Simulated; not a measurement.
# Monolayer RuS2 (1T type, a generated structure): relaxation and tunnelling images

Aim: relax monolayer RuS2 (1T type, a generated structure), then simulate its STM images at several biases.

Method: DFT PBE+D3(BJ), scalar-relativistic, plane waves, PAW.

## 1. The structure to begin with

It takes space group P-3m1 (No. 164, trigonal). The conventional cell has a = 3.409 Å, b = 3.409 Å, c = 22.892 Å, α = 90.00°, β = 90.00°, γ = 120.00°. Ru (site symmetry -3m) is surrounded by 6 S at 2.44 Å. S (site symmetry 3m) is surrounded by 3 Ru at 2.44 Å.

As a file:

```xyz
3
Lattice="3.4095 0.0000 0.0000 -1.7047 2.9527 0.0000 0.0000 0.0000 22.8918" Properties=species:S:1:pos:R:3 pbc="T T T"
Ru    0.0000    0.0000   11.4459
S     0.0000    1.9685   12.8918
S     1.7047    0.9842   10.0000
```

Free-standing sheet.

## 2. Relaxing the sheet and its cell in the plane

Input file input.yaml:

```yaml
crystal:
  lattice:
    - [3.40946016, 0.0, 0.0]
    - [-1.70473008, 2.95267911, 0.0]
    - [0.0, 0.0, 22.8917713009]
  atoms:
    - { symbol: Ru, position: [0.0, 0.0, 0.5], spin: 1.0 }
    - { symbol: S, position: [0.33333333, 0.66666667, 0.5631618074] }
    - { symbol: S, position: [0.66666667, 0.33333333, 0.4368381926] }
basis:
  ecutwfc: 420.0
  fft_grid_basis: typed
kpoints:
  mp_grid: { grid: [12, 12, 1] }
hamiltonian:
  xc: pbe
  dispersion: d3bj
  pseudopotentials: { kind: paw }
scf:
  occupations: { method: gaussian, width: 0.05 }
output:
  forces: true
  eigenvalues: true
  populations: true
  stress: true
efield:
  axis: 3
  dipole_correction: true
  ramp_width: 0.04
magnetization:
  spin_polarized: true
relax:
  adjacent_minimum: "off"
  f_tol: 0.02
  max_steps: 60
  cell: { fix: [c, alpha, beta], stress_tol: 0.05 }
```

Command:

```console
> dft run input.yaml --threads 1 --pin off --max-ram 2211MiB --backend cpu --events-out ev --progress --plain --runs-dir out
```

The log of the run:

```text
Warning: RAYON_NUM_THREADS=1 ignored (pool sized by the plan → 1); use --threads N
Engine: dft, aarch64-unknown-linux-gnu
Pseudopotentials: kind: paw
Pseudopotential: Ru, paw, valence charge 16, recommended cutoff 420 eV (normal), Ru.paw
Pseudopotential: S, paw, valence charge 6, recommended cutoff 420 eV (normal), S.paw
Functional definition: PBE
  parameter kappa = 0.804
  parameter beta = 0.06672455060314922
  exchange = pbe_x(kappa = kappa, mu = beta*pi^2/3)
  correlation = pbe_c(beta = beta)
Crystal: 3 atoms, lattice volume = 230.452 Å³
Basis set: ecut = 420 eV, 4517 PW (Γ), exchange–correlation on 48×48×320 points (8 copies of the dense FFT grid, shifted against one another)
Bands: 19, of which v1, the nominal top of the filled ones, is band 14 counted from 1 (13 counted from 0)
Symmetry: 6 space group operations
k-points: 19 of 144 (time reversal used)
Non-local potential: Ru, projectors of the file, l = 0: 3, l = 1: 2, l = 2: 2, l = 3: 1
Non-local potential: S, projectors of the file, l = 0: 2, l = 1: 2, l = 2: 2
PAW form: soft (Blöchl's): semilocal exchange-correlation on the pseudo side does not see the compensation charge
PAW one-centre angular grid: Ru, 590 points (default); XC on 64 Gauss nodes
PAW one-centre angular grid: S, 110 points (default); XC on 64 Gauss nodes
Initial density: superposition of atomic densities (neutral atoms: chi_scale 0, normalization atom)
Starting moments: Σ|m| = 1 μB on 1 of 3 sites
Initial wavefunctions: pseudopotential atomic-orbital guess
Functional: x = pbe(κ = 0.804, μ = 0.2195149727645171), c = pbe(β = 0.06672455060314922)
SCF iter   1: F=—  HF=-7684.656470 eV  |F-HF|=—  |Δ(HF+E_count)|=         —  Δρ=2.09e-2 (↑2.09e-2 ↓2.02e-2)  dr2=4.31e0  dr2_m=9.17e-2  M=1.373 μB ∫|m|=1.374 μB  β_m=0.80  ethr=3.10e-3  p=0.000 e·Å  D=4.22e-14 V/Å  ΔV_dip=-0.00 eV  dr2_dipole=1.67e-8  V_vac-E_F(+/−)=6.11/6.11 eV  ⟨swp⟩=9.4  Hψ=4857  notcnv=0
Mixer restart at iter 1: flushing history
efield: sawtooth ramp at fractional position 0.9800 (placed from the atoms, in the widest stretch of the axis that holds none; the zero of the levels goes with the place), width 0.0400; the density the first Hamiltonian is built on has a dipole p = 0.000 e·Å; the dipole correction subtracts the counter field D = 4.22e-14 V/Å, which shifts the + side's vacuum level by -0.00 eV against the − side's; the planar-averaged density in the ramp window peaks in size at 2.0e-7 e/Å³
preconditioner: auto → LDOS  [metal: Δε(μ)=0.030 eV  Ē_g=8.675 eV  σ=0.050 eV  W_gap=0.32  n_scr=12 (ndim 8)  ℏωp=10.9 eV  f_vac=0.708  D(μ)=5.03/eV (n_scr^D=14)]
spin=Collinear: LDOS preconditioning applied to the charge; magnetization (m = ρ↑ − ρ↓) channel mixes plain (no charge-response kernel on spin).
SCF iter   2: F=—  HF=-7684.062818 eV  |F-HF|=—  |Δ(HF+E_count)|=   5.94e-1  Δρ=1.33e-2 (↑1.24e-2 ↓1.33e-2)  dr2=1.79e0  dr2_m=2.96e-2  M=1.619 μB ∫|m|=1.621 μB  β_m=1.00  ethr=3.10e-3  p=-0.000 e·Å  D=-7.59e-7 V/Å  ΔV_dip=0.00 eV  dr2_dipole=3.19e-10  V_vac-E_F(+/−)=6.09/6.09 eV  ⟨swp⟩=2.4  Hψ=1489  notcnv=0  defer=15  κ⁻¹=1.0e0(r=1)
SCF iter   3: F=—  HF=-7683.862527 eV  |F-HF|=—  |Δ(HF+E_count)|=   2.00e-1  Δρ=3.76e-3 (↑3.76e-3 ↓3.41e-3)  dr2=7.02e-2  dr2_m=3.00e-3  M=1.920 μB ∫|m|=1.932 μB  β_m=1.00  ethr=3.10e-3  p=0.000 e·Å  D=4.30e-6 V/Å  ΔV_dip=-0.00 eV  dr2_dipole=9.53e-10  V_vac-E_F(+/−)=6.08/6.08 eV  ⟨swp⟩=2.3  Hψ=1321  notcnv=0  defer=15  κ⁻¹=6.5e-3(r=2)
SCF iter   4: F=—  HF=-7683.921727 eV  |F-HF|=—  |Δ(HF+E_count)|=         —  Δρ=2.40e-3 (↑2.28e-3 ↓2.40e-3)  dr2=1.08e-2  dr2_m=7.17e-3  M=1.968 μB ∫|m|=1.980 μB  β_m=1.00  ethr=2.51e-4  p=-0.000 e·Å  D=-7.29e-7 V/Å  ΔV_dip=0.00 eV  dr2_dipole=2.31e-10  V_vac-E_F(+/−)=5.97/5.97 eV  ⟨swp⟩=2.6  Hψ=1545  notcnv=0  defer=30  κ⁻¹=6.5e-3(r=2)
SCF iter   5: F=—  HF=-7683.937710 eV  |F-HF|=—  |Δ(HF+E_count)|=   1.60e-2  Δρ=1.38e-3 (↑8.61e-4 ↓1.38e-3)  dr2=4.12e-3  dr2_m=1.34e-3  M=1.981 μB ∫|m|=1.994 μB  β_m=1.00  ethr=3.85e-5  p=-0.000 e·Å  D=-5.67e-6 V/Å  ΔV_dip=0.00 eV  dr2_dipole=1.42e-9  V_vac-E_F(+/−)=5.93/5.93 eV  ⟨swp⟩=2.3  Hψ=1229  notcnv=0  defer=30  κ⁻¹=1.6e-3(r=3)
SCF iter   6: F=—  HF=-7683.945896 eV  |F-HF|=—  |Δ(HF+E_count)|=   8.19e-3  Δρ=4.85e-4 (↑4.85e-4 ↓3.93e-4)  dr2=4.96e-4  dr2_m=9.36e-5  M=1.987 μB ∫|m|=2.002 μB  β_m=1.00  ethr=1.47e-5  p=-0.000 e·Å  D=-4.49e-7 V/Å  ΔV_dip=0.00 eV  dr2_dipole=6.10e-11  V_vac-E_F(+/−)=5.91/5.91 eV  ⟨swp⟩=2.9  Hψ=1539  notcnv=0  defer=30  κ⁻¹=3.9e-5(r=4)
SCF iter   7: F=—  HF=-7683.946562 eV  |F-HF|=—  |Δ(HF+E_count)|=   6.66e-4  Δρ=2.61e-4 (↑2.46e-4 ↓2.61e-4)  dr2=7.79e-5  dr2_m=9.85e-5  M=1.985 μB ∫|m|=1.999 μB  β_m=1.00  ethr=1.77e-6  p=0.000 e·Å  D=1.35e-6 V/Å  ΔV_dip=-0.00 eV  dr2_dipole=1.52e-11  V_vac-E_F(+/−)=5.93/5.93 eV  ⟨swp⟩=2.6  Hψ=1362  notcnv=0  defer=30  κ⁻¹=2.4e-5(r=5)
SCF iter   8: F=—  HF=-7683.946760 eV  |F-HF|=—  |Δ(HF+E_count)|=   1.98e-4  Δρ=1.22e-4 (↑7.85e-5 ↓1.22e-4)  dr2=2.66e-5  dr2_m=1.03e-5  M=1.988 μB ∫|m|=2.001 μB  β_m=1.00  ethr=2.78e-7  p=0.000 e·Å  D=5.88e-7 V/Å  ΔV_dip=-0.00 eV  dr2_dipole=1.48e-12  V_vac-E_F(+/−)=5.92/5.92 eV  ⟨swp⟩=2.5  Hψ=1347  notcnv=0  defer=30  κ⁻¹=5.9e-6(r=6)
SCF iter   9: F=—  HF=-7683.946819 eV  |F-HF|=—  |Δ(HF+E_count)|=   5.88e-5  Δρ=4.44e-5 (↑3.14e-5 ↓4.44e-5)  dr2=3.19e-6  dr2_m=7.76e-7  M=1.989 μB ∫|m|=2.003 μB  β_m=1.00  ethr=9.50e-8  p=0.000 e·Å  D=1.16e-7 V/Å  ΔV_dip=-0.00 eV  dr2_dipole=1.63e-14  V_vac-E_F(+/−)=5.92/5.92 eV  ⟨swp⟩=2.0  Hψ=1245  notcnv=0  defer=30  κ⁻¹=3.6e-7(r=7)
SCF iter  10: F=—  HF=-7683.946828 eV  |F-HF|=—  |Δ(HF+E_count)|=   9.40e-6  Δρ=2.06e-5 (↑2.06e-5 ↓1.97e-5)  dr2=8.94e-7  dr2_m=6.91e-8  M=1.989 μB ∫|m|=2.003 μB  β_m=1.00  ethr=1.14e-8  p=0.000 e·Å  D=5.35e-8 V/Å  ΔV_dip=-0.00 eV  dr2_dipole=3.75e-16  V_vac-E_F(+/−)=5.92/5.92 eV  ⟨swp⟩=2.1  Hψ=1224  notcnv=0  defer=30  κ⁻¹=1.9e-7(r=8)
SCF iter  11: F=—  HF=-7683.946832 eV  |F-HF|=—  |Δ(HF+E_count)|=   3.86e-6  Δρ=1.14e-5 (↑1.14e-5 ↓9.98e-6)  dr2=1.60e-7  dr2_m=1.02e-7  M=1.989 μB ∫|m|=2.003 μB  β_m=1.00  ethr=3.19e-9  p=0.000 e·Å  D=8.09e-8 V/Å  ΔV_dip=-0.00 eV  dr2_dipole=7.58e-14  V_vac-E_F(+/−)=5.92/5.92 eV  ⟨swp⟩=2.5  Hψ=1260  notcnv=0  defer=30  κ⁻¹=6.2e-8(r=8)
SCF iter  12: F=—  HF=-7683.946834 eV  |F-HF|=—  |Δ(HF+E_count)|=   2.19e-6  Δρ=2.95e-6 (↑2.95e-6 ↓2.60e-6)  dr2=1.70e-8  dr2_m=5.65e-9  M=1.989 μB ∫|m|=2.003 μB  β_m=1.00  ethr=5.72e-10  p=0.000 e·Å  D=2.16e-8 V/Å  ΔV_dip=-0.00 eV  dr2_dipole=1.64e-15  V_vac-E_F(+/−)=5.92/5.92 eV  ⟨swp⟩=2.6  Hψ=1298  notcnv=0  defer=30  κ⁻¹=1.1e-6(r=8)
SCF iter  13: F=—  HF=-7683.946835 eV  |F-HF|=—  |Δ(HF+E_count)|=   4.31e-7  Δρ=2.09e-6 (↑1.41e-6 ↓2.09e-6)  dr2=8.10e-9  dr2_m=3.68e-9  M=1.989 μB ∫|m|=2.004 μB  β_m=1.00  ethr=6.08e-11  p=0.000 e·Å  D=1.07e-8 V/Å  ΔV_dip=-0.00 eV  dr2_dipole=8.78e-16  V_vac-E_F(+/−)=5.92/5.92 eV  ⟨swp⟩=7.6  Hψ=3575  notcnv=0  κ⁻¹=5.6e-7(r=8)
SCF iter  14: F=-7683.946835 eV  HF=-7683.946835 eV  |F-HF|=2.40e-8  |Δ(HF+E_count)|=   2.59e-7  Δρ=6.30e-7 (↑4.14e-7 ↓6.30e-7)  dr2=7.27e-10  dr2_m=2.12e-10  M=1.989 μB ∫|m|=2.004 μB  ethr=2.89e-11  p=0.000 e·Å  D=1.04e-9 V/Å  ΔV_dip=-0.00 eV  dr2_dipole=8.86e-17  V_vac-E_F(+/−)=5.92/5.92 eV  ⟨swp⟩=6.1  Hψ=2586  notcnv=0
SCF 1 converged in 14 iterations: F = -7683.946835 eV  dr2 = 7.27e-10
relax step   1: F+E_penalty+E_count = -7683.94683502 eV  Δ(F+E_penalty+E_count) = +0.000e0 eV  max|allowed force component| = 8.438e-1 eV/Å  Δτ_max = 0.0000 Å  P = -2.013 GPa  Ω = 230.452 Å³  fix = [c, alpha, beta]  reactions: c -1.698 GPa  (14 SCF iters, dr2 threshold 1.00e-7 eV, accepted)
[... 18 lines left out ...]
relax step   2: F+E_penalty+E_count = -7684.05602134 eV  Δ(F+E_penalty+E_count) = -1.092e-1 eV  max|allowed force component| = 1.601e-1 eV/Å  Δτ_max = 0.0398 Å  P = +0.072 GPa  Ω = 219.561 Å³  energy of the carried Pulay correction = +3.937e-4 eV  fix = [c, alpha, beta]  reactions: c +0.326 GPa  (8 SCF iters, dr2 threshold 3.00e-7 eV, accepted)
[... 19 lines left out ...]
relax step   3: F+E_penalty+E_count = -7684.06136241 eV  Δ(F+E_penalty+E_count) = -5.341e-3 eV  max|allowed force component| = 1.625e-2 eV/Å  Δτ_max = 0.0247 Å  P = -0.010 GPa  Ω = 216.585 Å³  energy of the carried Pulay correction = +5.047e-4 eV  fix = [c, alpha, beta]  reactions: c +0.031 GPa  (11 SCF iters, dr2 threshold 3.00e-7 eV, accepted)
[... 16 lines left out ...]
relax step   4: F+E_penalty+E_count = -7684.06075370 eV  Δ(F+E_penalty+E_count) = +6.087e-4 eV  max|allowed force component| = 1.648e-2 eV/Å  Δτ_max = 0.0000 Å  P = -0.007 GPa  Ω = 216.585 Å³  fix = [c, alpha, beta]  reactions: c +0.033 GPa  stress off target by 2.76e-2 GPa on what of the cell is left free  SCF on the basis re-selected at this cell (its energy is not comparable with the rows above)  (10 SCF iters)
basis re-selected at this cell: Δ(F+E_penalty+E_count) = +6.087e-4 eV, ΔP = +0.002 GPa vs the last step (what re-selecting the basis moved, of the pressure what is left beyond the Pulay correction that the steps carried, after the strain that the cell walked since its last selection, with what the two solves' SCF thresholds leave and, on support functions, any second-order correction that the steps lacked; it is no measure of the basis error at this ecutwfc). This SCF's stress stands 2.76e-2 GPa from its target on what of the cell is left free (relax.cell.stress_tol is 5.00e-2 GPa) and its largest allowed force component is 1.65e-2 eV/Å (relax.f_tol is 2.00e-2 eV/Å): within both
SCF converged after 10 iterations
Stability not checked: this state was not tested for a lower state beside it, because the mixer in use, unlike msr1, does not test its closes by its own steps (another_mixer; see scf.mixing.algorithm and scf.lower_state_search)
Magnetization: 1.9534 μB (14.9767 up, 13.0233 down)
Absolute magnetization: 1.9646 μB (∫|ρ↑−ρ↓|, with the PAW one-centre terms)
Spin contamination: 0.0043 ħ² per cell (⟨S²⟩ above its minimum at these occupations)
Per-site moments (μB) at R_I (Å): [(1.182169165094452, 0.9838531448321269), (0.2062080246030876, 0.9838531448321269), (0.20620802993738013, 0.9838531466599175)]
Free energy (F): -7684.060754 eV
Harris-Foulkes:  -7684.060754 eV  (|F-HF|=4.73e-11)
Internal energy: -7684.059394 eV  (E = F + TS)
E sigma→0 (E₀):  -7684.060074 eV
Entropy (-TS):   -0.001360 eV (-0.453 meV/atom)
Fermi energy:    -1.808392 eV
Dipole field:    D = 0.000000 V/Å  (p = 0.000000 e·Å, saw-weighted, corrected)
Work function:   Φ+ = 5.7597 eV   Φ− = 5.7597 eV
Levels:          The Fermi level and band energies are counted from a zero that moves with the ramp; work functions are not
--- Per-component energies (eV) ---
  E_band       = -555.105047
  E_kinetic    = 725.666071
  E_local      = -22227.859987  (includes V_loc(G=0)·N_el)
  E_nonlocal   = 401.913697
  E_hartree    = 10594.636636
  E_xc         = -383.211293
  E_vxc        = -411.987000  (∫ρ·V_xc dr)
  E_paw        = -4661.799341  (= ΣΔE_a)
  E_vpaw       = -232.110662  (= ΣTr[D̂ρ^β])
  E_aug_tail   = -0.000177  (compensation charges beyond the density's cutoff)
  E_efield     = 0.000000  (sawtooth field / dipole correction)
  E_vefield    = -0.000000  (∫n·V_field dr)
  E_ewald      = 7867.404687
  E_disp       = -0.809687  (pairwise vdW)
  E_smearing   = -0.001360  (= −TS)
  E_closure    = 0.000000  (closes the sum)
  Σ components = -7684.060754   (vs F -7684.060754, Δ=0.00e0)
--- Forces (eV/Å), atoms counted from 1 ---
  atom   1  Ru    -0.00000000    -0.00000000    -0.00000004
  atom   2  S      0.00000000    -0.00000000     0.01648335
  atom   3  S      0.00000000     0.00000000    -0.01648331
  max |Σ_I F_I| component: 5.98e-9 eV/Å
--- Stress (GPa, compression-positive) ---
       -0.027635      -0.000000       0.000000
        0.000000      -0.027635      -0.000000
       -0.000000      -0.000000       0.033122
  P = ⅓ Tr σ = -0.0074 GPa (-0.074 kbar)
--- Band table (eV; the first three rows and the last of 38) ---
  k-point 0 ↑: bands = ["-75.3001", "-45.3545", "-45.3545", "-45.1932", "-16.1668", "-14.7938", "-7.6961", "-6.5695", "-6.5695", "-4.1515", "-4.1515", "-3.7280", "-2.8989", "-2.0243", "-2.0243", "1.0548", "1.0548", "3.2865", "3.5035"]
  k-point 1 ↑: bands = ["-75.2996", "-45.3614", "-45.3562", "-45.1921", "-16.0733", "-14.7734", "-7.5856", "-6.7096", "-6.5116", "-4.3731", "-4.2746", "-3.5331", "-3.0898", "-2.0109", "-1.9308", "0.6692", "0.9652", "3.4444", "3.6344"]
  k-point 2 ↑: bands = ["-75.2982", "-45.3803", "-45.3608", "-45.1889", "-15.8058", "-14.7166", "-7.2944", "-6.9565", "-6.3717", "-5.0540", "-4.4993", "-3.4605", "-3.1929", "-1.9612", "-1.8119", "0.0323", "0.8045", "3.8526", "4.0114"]
  k-point 18 ↓: bands = ["-74.3263", "-44.3330", "-44.3330", "-44.3173", "-13.9753", "-13.9753", "-6.7977", "-6.7977", "-6.5106", "-5.0662", "-5.0662", "-4.7007", "-2.0514", "-1.3399", "-1.3399", "0.7666", "0.7666", "5.5717", "6.6814"]
--- Relaxed structure (3 steps of the walk, 3 accepted, 1 SCFs on fresh bases) ---
  F+E_penalty+E_count = -7684.06075370 eV   max|allowed force component| = 1.648e-2 eV/Å   (the final SCF, on the basis selected at the relaxed cell)
  cell:  # Å, volume = 216.5849 Å³
    - [3.3052859896472393, -1.1424251073907387e-33, -2.887951688010576e-127]
    - [-1.6526429948236196, 2.8624616338072983, -5.15111927291863e-128]
    - [-1.9390263117076026e-126, -1.5188575369988985e-126, 22.8917713009]
  atoms:
    - { symbol: Ru, position: [-2.696029652351981e-33, -5.392059304703962e-33, 0.500000000107558] }
    - { symbol: S, position: [0.33333333333333326, 0.6666666666666665, 0.5625007917981706] }
    - { symbol: S, position: [0.6666666666666665, 0.33333333333333326, 0.43749920809427095] }
--- Löwdin populations: 3 sites ---
  site symbol       q [e]    m [muB]
     0     Ru     15.5271     1.2979
     1      S      6.1437     0.3265
     2      S      6.1437     0.3265
  spilling = 0.006629 (of n_electrons = 28.000000)
```

Wall time 72 s (1 thread of Arm Neoverse V2, shared host); peak memory 0.51 GiB.

The steps of the relaxation:

```csv
step,energy from step 1 (eV/cell),largest force component (eV/Å)
1,0.0000,0.8438
2,-0.1092,0.1601
3,-0.1145,0.0163
4,-0.1139,0.0165
```

Step 1 is the start. Step 4 repeats the geometry before it on a plane-wave basis chosen anew for that cell, so its energy need not be comparable with the rows above.


|  | before | after | change |
| --- | --- | --- | --- |
| a (Å) | 3.409 | 3.305 | -3.1 % |
| b (Å) | 3.409 | 3.305 | -3.1 % |
| γ (°) | 120.00 | 120.00 | -0.0 % |
| thickness between outer atoms (Å) | 2.892 | 2.862 | -1.0 % |

A dipole layer in the vacuum cancels the field that periodic copies would set up if the slab's two faces differ.

This gives work function 5.76 eV.

## 3. The cell for the images

Clean surface before relaxation. Its planes from the bottom up:

| plane | atoms per cell | height over the lowest (Å) |
| --- | --- | --- |
| 1 | S | 0.00 |
| 2 | Ru | 1.43 |
| 3 | S | 2.86 |

(Part 1 of 3 ends here.)
